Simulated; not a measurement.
**Sn2Ru: one candidate structure**

Aim: relax Sn2Ru from this start, rutile type (P4_2/mnm, No. 136), and see where it ends.

Computed with an electronic-structure code (DFT r2SCAN, scalar-relativistic, plane waves, PAW, unless a step's input says otherwise).

### 1 The starting structure

The structure is tetragonal, space group P4_2/mnm (No. 136). The conventional cell has a = 5.710 Å, b = 5.710 Å, c = 3.678 Å, α = 90.00°, β = 90.00°, γ = 90.00°. Sn (site symmetry m2m) has 3 Ru at 2.42 to 2.47 Å as nearest neighbours. Ru (site symmetry mmm) has 6 Sn at 2.42 to 2.47 Å as nearest neighbours.

Structure file:

```cif
data_structure
_symmetry_space_group_name_H-M 'P4_2/mnm'
_symmetry_Int_Tables_number 136
_cell_length_a 5.7101
_cell_length_b 5.7101
_cell_length_c 3.6779
_cell_angle_alpha 90.000
_cell_angle_beta 90.000
_cell_angle_gamma 90.000
_cell_volume 119.92
loop_
_atom_site_label
_atom_site_type_symbol
_atom_site_symmetry_multiplicity
_atom_site_Wyckoff_symbol
_atom_site_fract_x
_atom_site_fract_y
_atom_site_fract_z
_atom_site_occupancy
Sn1 Sn 4 f 0.30600 0.30600 0.00000 1
Ru1 Ru 2 a 0.00000 0.00000 0.00000 1
```

### 2 Quick check of gap, pressure and forces

input.yaml

```yaml
crystal:
  lattice:
    - [5.7101074033, 0.0, 0.0]
    - [0.0, 5.7101074033, 0.0]
    - [0.0, 0.0, 3.677885896]
  atoms:
    - { symbol: Sn, position: [0.306, 0.306, 0.0] }
    - { symbol: Sn, position: [0.194, 0.806, 0.5] }
    - { symbol: Sn, position: [0.694, 0.694, 0.0] }
    - { symbol: Sn, position: [0.806, 0.194, 0.5] }
    - { symbol: Ru, position: [0.0, 0.0, 0.0] }
    - { symbol: Ru, position: [0.5, 0.5, 0.5] }
basis:
  ecutwfc: 500
kpoints:
  mp_grid: { grid: [4, 4, 6] }
hamiltonian:
  xc: r2scan
scf:
  occupations: { method: gaussian, width: 0.1 }
  lower_state_search: "off"
output:
  forces: true
  stress: true
  eigenvalues: true
```

Launch:

```console
$ dft run input.yaml --threads 1 --pin off --max-ram 2560MiB --backend cpu --events-out ev --progress --plain --runs-dir out
```

Standard output, shortened:

```text
[...]
SCF converged after 7 iterations
Free energy (F): -35932.951496 eV
[...]
E sigma→0 (E₀):  -35932.949212 eV
Entropy (-TS):   -0.004567 eV (-0.761 meV/atom)
Fermi energy:    15.060625 eV
[...]
--- Forces (eV/Å), atoms counted from 1 ---
  atom   1  Sn    -1.55918247    -1.55918247     0.00000000
  atom   2  Sn     1.55918247    -1.55918247     0.00000000
  atom   3  Sn     1.55918247     1.55918247     0.00000000
  atom   4  Sn    -1.55918247     1.55918247     0.00000000
  atom   5  Ru     0.00000000    -0.00000000     0.00000000
  atom   6  Ru     0.00000000     0.00000000     0.00000000
[...]
--- Stress (GPa, compression-positive) ---
       31.421384       0.000000       0.000000
        0.000000      31.421384       0.000000
        0.000000       0.000000      35.922330
  P = ⅓ Tr σ = 32.9217 GPa (329.217 kbar)
--- Band table (eV; the first three rows and the last of 24) ---
[...]
```

Run time: 44 s. Hardware: 1 thread of an x86-64 CPU, shared host; peak memory 0.7 GiB.

The probe gives pressure 32.9 GPa, largest force 2.21 eV/Å, gap on this mesh none (metal). Stress or forces are large, so a loose relaxation on a coarse mesh comes first.

(Part 1 of 3 ends here.)
